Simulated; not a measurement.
RaF2:

```
Ra F
1.0
     0.00000    3.18400    3.18400
     3.18400    0.00000    3.18400
     3.18400    3.18400    0.00000
Ra F
1 2
Direct
  0.00000 0.00000 0.00000
  0.75000 0.75000 0.75000
  0.25000 0.25000 0.25000
```

| Property | Result |
| --- | --- |
| Program | unnamed code |
| Task | single point |
| Functional | PBE |
| Potentials or basis | all-electron LAPW, scalar-relativistic |
| Cutoff | 213 eV (chosen from the basis error) |
| Basis error allowed | 0.001 eV/atom |
| k mesh | 7 × 7 × 7 |
| Occupations | fermi-dirac, width 0.05 eV |
| Spin | no spin polarisation |

On this cell: pressure 1.8 GPa; largest force zero by symmetry; band gap on the k mesh 6.09 eV, indirect (least direct gap 6.24 eV).

The same run follows on a disturbed copy (atoms moved at random, drawn with an rms of 0.05 Å):

```
CELL_PARAMETERS angstrom
0.00000 3.18400 3.18400
3.18400 0.00000 3.18400
3.18400 3.18400 0.00000
ATOMIC_POSITIONS crystal
Ra 0.00467 0.99784 0.99330
F 0.75333 0.74840 0.75717
F 0.25384 0.24842 0.24694
```

Problem. What does the disturbed cell give?

Solution. The energy moves by +1.4 meV/atom; pressure 1.9 GPa; largest force 0.147 eV/Å; band gap on the k mesh 6.08 eV, indirect (least direct gap 6.20 eV).

Forces in eV/Å, atoms in the order of the input:
```
Ra   0.099  0.082  0.005
F   -0.109 -0.098 -0.006
F    0.010  0.016  0.001
```

Stress tensor (GPa, compression positive):
```
1.86 0.02 0.21
0.02 1.86 0.22
0.21 0.22 1.87
```

Caveats: spin-orbit coupling is left out, which moves the levels of the heavy elements; an odd mesh through Γ misses points on the zone boundary, where band edges often lie.

Cost: of two timed runs behind this (PBE single point; inputs of 3 atoms), the shorter took 4.7 s of wall time and the longer 64 s, on 2 threads of Arm Neoverse V2. Launch command: `dft run input.yaml --threads 2 --pin off --max-ram 5120MiB --backend cpu --events-out ev --progress --plain --runs-dir out`. The hosts were shared, so the times are rough. The program was a development build.
